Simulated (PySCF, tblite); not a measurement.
**C6H14BNSi: geometry, infrared bands and NMR shifts**

Aim: predict the infrared bands and NMR shifts of C6H14BNSi (`C#C[C@](C)(N[SiH3])B(C)C`).

Computed with tblite 0.8.0 and PySCF 2.14.0, with density-fitted response routines of our own, on a single molecule in the gas phase. Atoms are numbered from 0 throughout.

**1. The starting structure**

23 atoms, charge 0, multiplicity 1; geometry from: force field or distance geometry start.

Bonds of the start (Å): C0–C1 1.19, C1–C2 1.50, C2–C3 1.52, C2–N4 1.43, N4–Si5 1.76, C2–B6 1.57, B6–C7 1.59, B6–C8 1.61, C0–H9 1.06, C3–H10 1.10, C3–H11 1.12, C3–H12 1.11, N4–H13 1.02, Si5–H14 1.46, Si5–H15 1.50, Si5–H16 1.47, C7–H17 1.11, C7–H18 1.12, C7–H19 1.11, C8–H20 1.10, C8–H21 1.10, C8–H22 1.10.

**2. Relaxing the molecule with GFN2-xTB**

The job: settings as JSON, then the geometry in Å.

```
{"job": {"kind": "relax", "xc": "GFN2-xTB", "basis": "xTB"}, "charge": 0, "multiplicity": 1}
C     -1.617700    -0.813000    -2.293700
C     -1.124400    -0.651200    -1.218600
C     -0.472400    -0.472900     0.117000
C     -0.350000    -1.833600     0.780300
N     -1.251300     0.374900     0.966200
Si    -1.554700     2.013700     0.391900
B      0.996800     0.044400    -0.088100
C      1.581200     1.279600     0.734300
C      1.991200    -0.979000    -0.832700
H     -2.067600    -0.944300    -3.244300
H      0.648200    -2.010900     1.209400
H     -0.479500    -2.581700    -0.048000
H     -1.191400    -1.991400     1.491500
H     -1.988200    -0.068900     1.514800
H     -0.943400     2.258900    -0.906600
H     -1.000000     2.991100     1.390100
H     -2.994300     2.291900     0.342300
H      0.944300     1.558400     1.594000
H      2.575100     1.023900     1.173600
H      1.702700     2.151000     0.055700
H      2.923700    -1.012800    -0.241000
H      2.128000    -0.623000    -1.863400
H      1.538900    -1.977700    -0.741800
```

Launch:

```sh
> OMP_NUM_THREADS=1 python probes_run.py task.json out
```

One launch serves the whole session: the jobs run in the order shown.

The log of the run:

```text
step      E/eV     max force
  0    -701.45418    2.315
  1    -701.65413    2.574
  2    -701.63937    5.010
  3    -701.80306    0.546
  4    -701.83767    0.509
  5    -701.87921    0.429
  6    -701.89156    0.307
  7    -701.91298    0.350
  8    -701.92836    0.452
  9    -701.94477    0.283
 10    -701.95775    0.243
 11    -701.97137    0.275
 12    -701.98449    0.397
 13    -701.99654    0.319
 14    -702.00634    0.191
 15    -702.01463    0.195
 16    -702.02290    0.241
 17    -702.03122    0.228
 18    -702.03778    0.180
 19    -702.04173    0.104
 20    -702.04417    0.116
 21    -702.04650    0.128
 22    -702.04929    0.163
 23    -702.05226    0.152
 24    -702.05492    0.125
 25    -702.05730    0.139
 26    -702.05990    0.140
 27    -702.06296    0.148
 28    -702.06598    0.116
 29    -702.06859    0.120
 30    -702.07115    0.140
 31    -702.07425    0.179
 32    -702.07797    0.182
 33    -702.08165    0.154
 34    -702.08486    0.145
 35    -702.08827    0.178
 36    -702.09332    0.290
 37    -702.10110    0.350
 38    -702.10974    0.281
 39    -702.11291    0.424
 40    -702.09525    0.799
 41    -702.12512    0.145
 42    -702.12911    0.140
 43    -702.13959    0.316
 44    -702.14322    0.148
 45    -702.14578    0.087
 46    -702.14778    0.071
 47    -702.14991    0.108
 48    -702.15169    0.123
 49    -702.15345    0.106
 50    -702.15483    0.070
 51    -702.15596    0.071
 52    -702.15693    0.061
 53    -702.15780    0.061
 54    -702.15851    0.066
 55    -702.15901    0.068
 56    -702.15950    0.053
 57    -702.15995    0.043
 58    -702.16034    0.045
 59    -702.16070    0.047
 60    -702.16105    0.045
 61    -702.16140    0.039
 62    -702.16177    0.043
 63    -702.16214    0.058
 64    -702.16252    0.056
 65    -702.16296    0.047
 66    -702.16357    0.068
 67    -702.16437    0.060
 68    -702.16525    0.062
 69    -702.16609    0.076
 70    -702.16693    0.077
 71    -702.16783    0.061
 72    -702.16874    0.065
 73    -702.16963    0.074
 74    -702.17061    0.084
 75    -702.17177    0.082
 76    -702.17289    0.062
 77    -702.17371    0.051
 78    -702.17427    0.047
 79    -702.17482    0.057
 80    -702.17559    0.070
 81    -702.17662    0.068
 82    -702.17773    0.094
 83    -702.17869    0.050
 84    -702.17935    0.102
 85    -702.17989    0.053
 86    -702.18041    0.049
 87    -702.18108    0.056
 88    -702.18172    0.060
 89    -702.18260    0.068
 90    -702.18356    0.081
 91    -702.18459    0.075
 92    -702.18557    0.064
 93    -702.18646    0.066
 94    -702.18729    0.081
 95    -702.18819    0.073
 96    -702.18920    0.081
 97    -702.19025    0.080
 98    -702.19109    0.063
 99    -702.19162    0.080
100    -702.19197    0.053
101    -702.19223    0.044
102    -702.19249    0.038
103    -702.19278    0.043
104    -702.19310    0.045
105    -702.19341    0.041
106    -702.19366    0.038
107    -702.19387    0.031
108    -702.19406    0.080
109    -702.19428    0.042
110    -702.19454    0.029
111    -702.19478    0.032
112    -702.19490    0.032
113    -702.19507    0.026
114    -702.19523    0.025
115    -702.19536    0.021
116    -702.19545    0.023
117    -702.19556    0.021
118    -702.19568    0.022
119    -702.19582    0.027
120    -702.19598    0.031
121    -702.19615    0.034
122    -702.19631    0.026
123    -702.19645    0.025
124    -702.19658    0.033
125    -702.19671    0.035
126    -702.19687    0.031
127    -702.19704    0.029
128    -702.19719    0.026
129    -702.19731    0.022
130    -702.19741    0.025
131    -702.19755    0.027
132    -702.19772    0.029
133    -702.19792    0.036
134    -702.19813    0.043
135    -702.19839    0.046
136    -702.19878    0.049
137    -702.19932    0.049
138    -702.19990    0.042
139    -702.20028    0.040
140    -702.20037    0.054
141    -702.20066    0.039
142    -702.20083    0.028
143    -702.20112    0.044
144    -702.20134    0.041
145    -702.20162    0.041
146    -702.20214    0.040
147    -702.20243    0.043
148    -702.20271    0.088
149    -702.20323    0.043
150    -702.20386    0.046
151    -702.20458    0.050
152    -702.20531    0.058
153    -702.20590    0.150
154    -702.20734    0.064
155    -702.20835    0.065
156    -702.20941    0.097
157    -702.21000    0.068
158    -702.21089    0.070
159    -702.21200    0.095
160    -702.21264    0.051
161    -702.21356    0.050
162    -702.21443    0.068
163    -702.21486    0.139
164    -702.21602    0.057
165    -702.21688    0.103
166    -702.21774    0.064
167    -702.21845    0.060
168    -702.21929    0.079
169    -702.22011    0.078
170    -702.22077    0.072
171    -702.22149    0.064
172    -702.22220    0.052
173    -702.22212    0.157
174    -702.22317    0.082
175    -702.22354    0.053
176    -702.22453    0.070
177    -702.22488    0.047
178    -702.22539    0.055
179    -702.22573    0.045
180    -702.22606    0.046
181    -702.22651    0.044
182    -702.22723    0.072
183    -702.22768    0.049
184    -702.22820    0.075
185    -702.22892    0.056
186    -702.22971    0.085
187    -702.23039    0.106
188    -702.23117    0.070
189    -702.23196    0.074
190    -702.23238    0.083
191    -702.23326    0.077
192    -702.23386    0.058
193    -702.23475    0.053
194    -702.23545    0.067
195    -702.23615    0.071
196    -702.23708    0.097
197    -702.23823    0.065
198    -702.23939    0.083
199    -702.24016    0.118
200    -702.24098    0.088
201    -702.24154    0.053
202    -702.24220    0.061
203    -702.24267    0.066
204    -702.24323    0.057
205    -702.24355    0.037
206    -702.24372    0.024
207    -702.24384    0.026
208    -702.24392    0.030
209    -702.24401    0.030
210    -702.24418    0.031
211    -702.24434    0.037
212    -702.24459    0.044
213    -702.24487    0.047
214    -702.24520    0.038
215    -702.24551    0.032
216    -702.24576    0.036
217    -702.24596    0.036
218    -702.24614    0.029
219    -702.24635    0.035
220    -702.24660    0.036
221    -702.24688    0.036
222    -702.24718    0.037
223    -702.24750    0.046
224    -702.24787    0.060
225    -702.24837    0.044
226    -702.24892    0.050
227    -702.24933    0.049
228    -702.24962    0.053
229    -702.24990    0.038
230    -702.25015    0.030
231    -702.25041    0.028
232    -702.25066    0.029
233    -702.25094    0.034
234    -702.25127    0.045
235    -702.25172    0.052
236    -702.25209    0.043
237    -702.25209    0.097
238    -702.25247    0.024
239    -702.25256    0.017
240    -702.25267    0.015
241    -702.25274    0.015
242    -702.25280    0.014
243    -702.25283    0.011
244    -702.25285    0.010
245    -702.25287    0.011
246    -702.25289    0.009
```

The steps of the relaxation: (not every step is listed) (the energy doesn't fall at every step)

| step | energy from step 0 (eV) | largest force (eV/Å) |
| --- | --- | --- |
| 0 | 0.0000 | 2.3152 |
| 1 | -0.2000 | 2.5739 |
| 2 | -0.1852 | 5.0102 |
| 3 | -0.3489 | 0.5462 |
| 4 | -0.3835 | 0.5094 |
| 5 | -0.4250 | 0.4285 |
| 6 | -0.4374 | 0.3070 |
| 7 | -0.4588 | 0.3498 |
| 8 | -0.4742 | 0.4518 |
| 31 | -0.6201 | 0.1790 |
| 54 | -0.7043 | 0.0664 |
| 77 | -0.7195 | 0.0512 |
| 100 | -0.7378 | 0.0530 |
| 123 | -0.7423 | 0.0247 |
| 146 | -0.7480 | 0.0399 |
| 169 | -0.7659 | 0.0777 |
| 192 | -0.7797 | 0.0576 |
| 215 | -0.7913 | 0.0315 |
| 238 | -0.7983 | 0.0239 |
| 241 | -0.7986 | 0.0148 |
| 242 | -0.7986 | 0.0140 |
| 243 | -0.7987 | 0.0112 |
| 244 | -0.7987 | 0.0097 |
| 245 | -0.7987 | 0.0107 |
| 246 | -0.7987 | 0.0094 |

Distances of close pairs at the start and the end, largest changes first:

| bond | before (Å) | after (Å) | change (Å) |
| --- | --- | --- | --- |
| N4–Si5 | 1.763 | 1.715 | -0.048 |
| C2–B6 | 1.571 | 1.613 | +0.042 |
| B6–C8 | 1.610 | 1.571 | -0.039 |
| Si5–H15 | 1.503 | 1.464 | -0.039 |
| C2–N4 | 1.431 | 1.467 | +0.037 |
| C1–C2 | 1.497 | 1.460 | -0.037 |
| C3–H11 | 1.124 | 1.088 | -0.036 |
| C7–H18 | 1.116 | 1.092 | -0.025 |

The next job starts from the end point, and lists it.

**3. Vibrational analysis with GFN2-xTB**

The job: settings as JSON, then the geometry in Å.

```
{"job": {"kind": "ir", "xc": "GFN2-xTB", "basis": "xTB"}, "charge": 0, "multiplicity": 1}
C     -1.462038    -1.504583    -2.115691
C     -0.979935    -1.104333    -1.095070
C     -0.479832    -0.571561     0.169062
C     -0.535703    -1.712490     1.205163
N     -1.363920     0.508787     0.621551
Si    -1.356910     2.082435    -0.059484
B      1.017739     0.016568     0.050917
C      1.746710     0.499026     1.356756
C      1.730655     0.036247    -1.348622
H     -1.856848    -1.867411    -3.018107
H     -0.249872    -1.338828     2.184317
H      0.140476    -2.514571     0.918227
H     -1.545808    -2.117560     1.265123
H     -2.267846     0.137915     0.884965
H     -1.656865     2.169011    -1.498819
H     -0.021016     2.643931     0.151892
H     -2.386735     2.788428     0.703414
H      1.065712     0.781186     2.155879
H      2.367442    -0.313531     1.738829
H      2.421226     1.333524     1.176048
H      2.713777     0.500673    -1.347868
H      1.112347     0.552051    -2.082695
H      1.842492    -0.977930    -1.732768
```

The log of the run:

```text
mode    cm-1     km/mol
  1      23.7      0.01
  2      67.4      1.86
  3      77.5      0.35
  4     104.6      0.64
  5     115.6      0.69
  6     127.5      0.46
  7     132.8      0.55
  8     171.5      0.64
  9     204.8      0.37
 10     220.3      0.38
 11     228.0      1.23
 12     266.7      0.17
 13     328.9      0.76
 14     373.7      4.02
 15     393.6      4.33
 16     459.4      3.15
 17     492.7     11.37
 18     534.7     49.41
 19     569.2     48.07
 20     581.3     52.55
 21     622.7     87.46
 22     663.9      8.23
 23     677.8     18.05
 24     695.1      1.32
 25     753.1    203.61
 26     804.7    247.92
 27     817.7     71.65
 28     833.7    152.74
 29     863.0     28.48
 30     870.1    236.35
 31     872.5      9.25
 32     913.8     21.73
 33    1019.0     45.37
 34    1069.0     74.18
 35    1095.7     57.45
 36    1145.5    151.76
 37    1173.9     93.76
 38    1178.5     49.12
 39    1323.4     55.26
 40    1378.9     55.65
 41    1386.1     20.67
 42    1393.1      0.26
 43    1473.1      2.97
 44    1477.3      2.38
 45    1484.6      3.53
 46    1489.6      1.93
 47    1492.1      0.24
 48    1500.6      1.40
 49    2166.3    363.35
 50    2246.6    218.30
 51    2254.2    399.81
 52    2272.6     15.12
 53    2986.2     15.39
 54    2998.6     24.80
 55    3003.6     38.03
 56    3018.6     14.68
 57    3026.7     19.07
 58    3034.0     30.83
 59    3036.3     47.84
 60    3039.4     22.28
 61    3047.8     30.52
 62    3383.1      0.16
 63    3396.3      9.79
```

The strongest bands and the atoms that carry them (share of the mass-weighted mode):

| cm⁻¹ | km/mol | atoms |
| --- | --- | --- |
| 753 | 203.6 | H16 56 %, H15 34 % |
| 805 | 247.9 | H14 26 %, H16 22 %, H15 13 % |
| 834 | 152.7 | H15 42 %, H14 42 % |
| 870 | 236.3 | B6 22 %, H18 12 % |
| 1146 | 151.8 | B6 28 %, C2 27 %, N4 10 % |
| 2166 | 363.4 | H14 93 % |
| 2247 | 218.3 | H15 92 % |
| 2254 | 399.8 | H16 94 % |

**4. Shielding tensors: PBE0/pcSseg-1**

Same as in step 3 but for these lines:

```diff
@@ -1,2 +1,2 @@
-{"job": {"kind": "ir", "xc": "GFN2-xTB", "basis": "xTB"}, "charge": 0, "multiplicity": 1}
+{"job": {"kind": "nmr", "xc": "PBE0", "basis": "pcSseg-1"}, "charge": 0, "multiplicity": 1}
 C     -1.462038    -1.504583    -2.115691
```

Level: GIAO PBE0/pcSseg-1 NMR shielding, non-relativistic, gas phase.

The log of the run:

```text
coarse grid: 18968 points
cycle   1  E = -605.3913805811  dE =  8.485e-01  |g| = 6.094e-01  |ddm| = 4.308e+00
cycle   2  E = -605.3800046137  dE =  1.138e-02  |g| = 6.558e-01  |ddm| = 1.253e+00
cycle   3  E = -605.4824880857  dE = -1.025e-01  |g| = 1.016e-01  |ddm| = 6.681e-01
cycle   4  E = -605.4843355616  dE = -1.847e-03  |g| = 4.401e-02  |ddm| = 1.281e-01
cycle   5  E = -605.4847028270  dE = -3.673e-04  |g| = 2.000e-02  |ddm| = 4.539e-02
cycle   6  E = -605.4847959364  dE = -9.311e-05  |g| = 4.604e-03  |ddm| = 1.768e-02
cycle   7  E = -605.4848006718  dE = -4.735e-06  |g| = 8.430e-04  |ddm| = 4.745e-03
final grid: 176584 points
cycle   8  E = -605.5338768050  dE = -6.076e-05  |g| = 9.513e-03  |ddm| = 7.471e-02
cycle   9  E = -605.5338654616  dE =  1.134e-05  |g| = 1.164e-02  |ddm| = 1.991e-02
cycle  10  E = -605.5338975757  dE = -3.211e-05  |g| = 2.949e-03  |ddm| = 1.216e-02
cycle  11  E = -605.5338996876  dE = -2.112e-06  |g| = 3.872e-04  |ddm| = 2.411e-03
cycle  12  E = -605.5338997164  dE = -2.884e-08  |g| = 1.784e-04  |ddm| = 6.090e-04
cycle  13  E = -605.5338997232  dE = -6.792e-09  |g| = 4.195e-05  |ddm| = 1.960e-04
cycle  14  E = -605.5338997236  dE = -3.706e-10  |g| = 1.153e-05  |ddm| = 5.977e-05
converged SCF energy = -605.5338997236

GIAO shielding tensors (ppm)
atom      isotropic    diamagn.    paramagn.     s11        s22        s33       span
  0 C      109.630     259.830    -150.200     45.831     50.337    232.722    186.890
  1 C       90.781     266.211    -175.430    -18.135     -7.540    298.018    316.152
  2 C      140.033     237.109     -97.076    126.042    139.760    154.298     28.256
  3 C      156.329     246.814     -90.485    137.819    146.370    184.797     46.978
  4 N      215.759     321.405    -105.647    172.502    208.121    266.653     94.151
  5 Si     408.277     880.582    -472.306    363.720    386.809    474.301    110.581
  6 B        8.419     187.867    -179.448    -62.004    -29.494    116.755    178.759
  7 C      173.178     252.999     -79.821    150.435    182.333    186.767     36.333
  8 C      168.255     253.227     -84.972    147.137    177.028    180.601     33.464
  9 H       29.779      35.329      -5.550     24.763     25.133     39.441     14.678
 10 H       30.175      31.301      -1.125     25.588     29.405     35.533      9.945
 11 H       30.631      30.021       0.611     27.002     27.913     36.979      9.977
 12 H       30.357      30.489      -0.131     26.910     28.756     35.407      8.497
 13 H       31.383      33.741      -2.357     23.761     30.610     39.779     16.018
 14 H       26.934      29.925      -2.991     23.397     25.358     32.047      8.650
 15 H       27.686      30.754      -3.067     23.479     28.014     31.566      8.087
 16 H       27.279      29.169      -1.890     23.577     24.987     33.274      9.697
 17 H       30.049      32.158      -2.109     26.112     30.738     33.297      7.185
 18 H       31.127      29.728       1.399     26.884     29.316     37.181     10.297
 19 H       30.425      30.598      -0.173     27.089     28.643     35.544      8.456
 20 H       30.435      30.560      -0.125     26.501     29.148     35.656      9.155
 21 H       30.211      31.715      -1.504     26.097     30.467     34.070      7.973
 22 H       30.570      30.561       0.009     25.814     30.370     35.527      9.712
```

Wall time 2.7 min (1 thread of Intel Xeon at 2.50GHz, shared host); peak memory 1.1 GiB.

The references, computed at this level on geometries of the same kind, shield at (ppm): ¹H TMS 31.72, ¹³C TMS 186.9, ²⁹Si TMS 349.2, ¹⁵N NH3 267.7, ¹¹B BF3·OEt2 100.1. Their shielding less the atom's gives the shift. The references are single molecules in the gas phase, so shifts against H2O, NH3, PH3, H3PO4 or CFCl3 are not on the usual liquid scales and can be off by tens of ppm. Atoms listed in one row are averaged.

| atoms | environment | σ (ppm) | δ (ppm) | δ scaled to CDCl3 |
| --- | --- | --- | --- | --- |
| C1 | alkyne carbon | 90.8 | 96.1 | 91.9 |
| C0 | terminal alkyne carbon | 109.6 | 77.3 | 73.5 |
| C2 | propargylic fully substituted sp3 carbon bonded to B and N | 140.0 | 46.9 | 43.9 |
| C3 | methyl carbon | 156.3 | 30.6 | 27.9 |
| C7, C8 | methyl carbon bonded to B | 170.7 | 16.2 | 13.9 |
| H14, H15, H16 | hydrogen on a silicon bonded to N | 27.30 | 4.42 | – |
| H9 | hydrogen on a terminal alkyne carbon | 29.78 | 1.94 | 1.93 |
| H10, H11, H12 | hydrogen on a methyl carbon | 30.39 | 1.33 | 1.36 |
| H17, H18, H19, H20, H21, H22 | hydrogen on a methyl carbon bonded to B | 30.47 | 1.25 | 1.28 |
| H13 | hydrogen on a nitrogen bonded to C, Si | 31.38 | 0.33 | – |
| N4 | nitrogen bonded to C, Si, H | 215.8 | 52.0 | – |
| Si5 | silicon bonded to N, 3 H | 408.3 | -59.1 | – |
| B6 | boron bonded to 3 C | 8.4 | 91.6 | – |

The scaled column applies a straight-line fit of computed shieldings to shifts measured in CDCl3 (root-mean-square error 0.16 ppm for H, 1.9 ppm for C).

The run also stored atomic charges by several schemes (e):

| atoms | Mulliken | IAO | Hirshfeld | ESP fit |
| --- | --- | --- | --- | --- |
| C0 | -0.44 | -0.27 | -0.13 | -0.47 |
| C1 | 0.43 | -0.04 | -0.04 | 0.01 |
| C2 | -0.43 | 0.00 | 0.01 | 0.21 |
| C3 | -0.16 | -0.40 | -0.11 | -0.65 |
| N4 | -0.60 | -0.66 | -0.23 | -0.79 |
| Si5 | 0.60 | 0.74 | 0.34 | 0.51 |
| B6 | 0.47 | 0.35 | 0.21 | 0.71 |
| C7, C8 | -0.49 | -0.57 | -0.20 | -0.70 |

Mayer bond orders: C0–C1 2.52, C1–C2 0.88, C2–C3 1.06, C2–N4 0.94, N4–Si5 1.01, C2–B6 0.83, B6–C7 1.10, B6–C8 1.09.

**5. Outcome**

```
                                                               quantity                             value
                              strongest single infrared mode (GFN2-xTB)             2254 cm⁻¹, 400 km/mol
                                           zero-point energy (GFN2-xTB)                    112.7 kcal/mol
¹³C shifts against TMS (PBE0/pcSseg-1, means over atoms taken as alike)  96.1, 77.3, 46.9, 30.6, 16.2 ppm
 ¹H shifts against TMS (PBE0/pcSseg-1, means over atoms taken as alike)  4.42, 1.94, 1.33, 1.25, 0.33 ppm
                                 ¹⁵N shifts against NH3 (PBE0/pcSseg-1)                          52.0 ppm
                                ²⁹Si shifts against TMS (PBE0/pcSseg-1)                         -59.1 ppm
                            ¹¹B shifts against BF3·OEt2 (PBE0/pcSseg-1)                          91.6 ppm
```

What this shows: Over 246 steps the energy fell by 0.799 eV; of the close pairs, N4–Si5 changed most, 1.763 to 1.715 Å. All 63 modes are real, so the xTB geometry is a minimum. The strongest single mode, at 2254 cm⁻¹, moves mainly H16. GFN2-xTB is a fitted tight-binding method: band positions and strengths are rough. Its intensities can rank the bands wrongly. At PBE0/pcSseg-1: The largest span, 316 ppm, is at C1, where the paramagnetic term is -175 ppm.
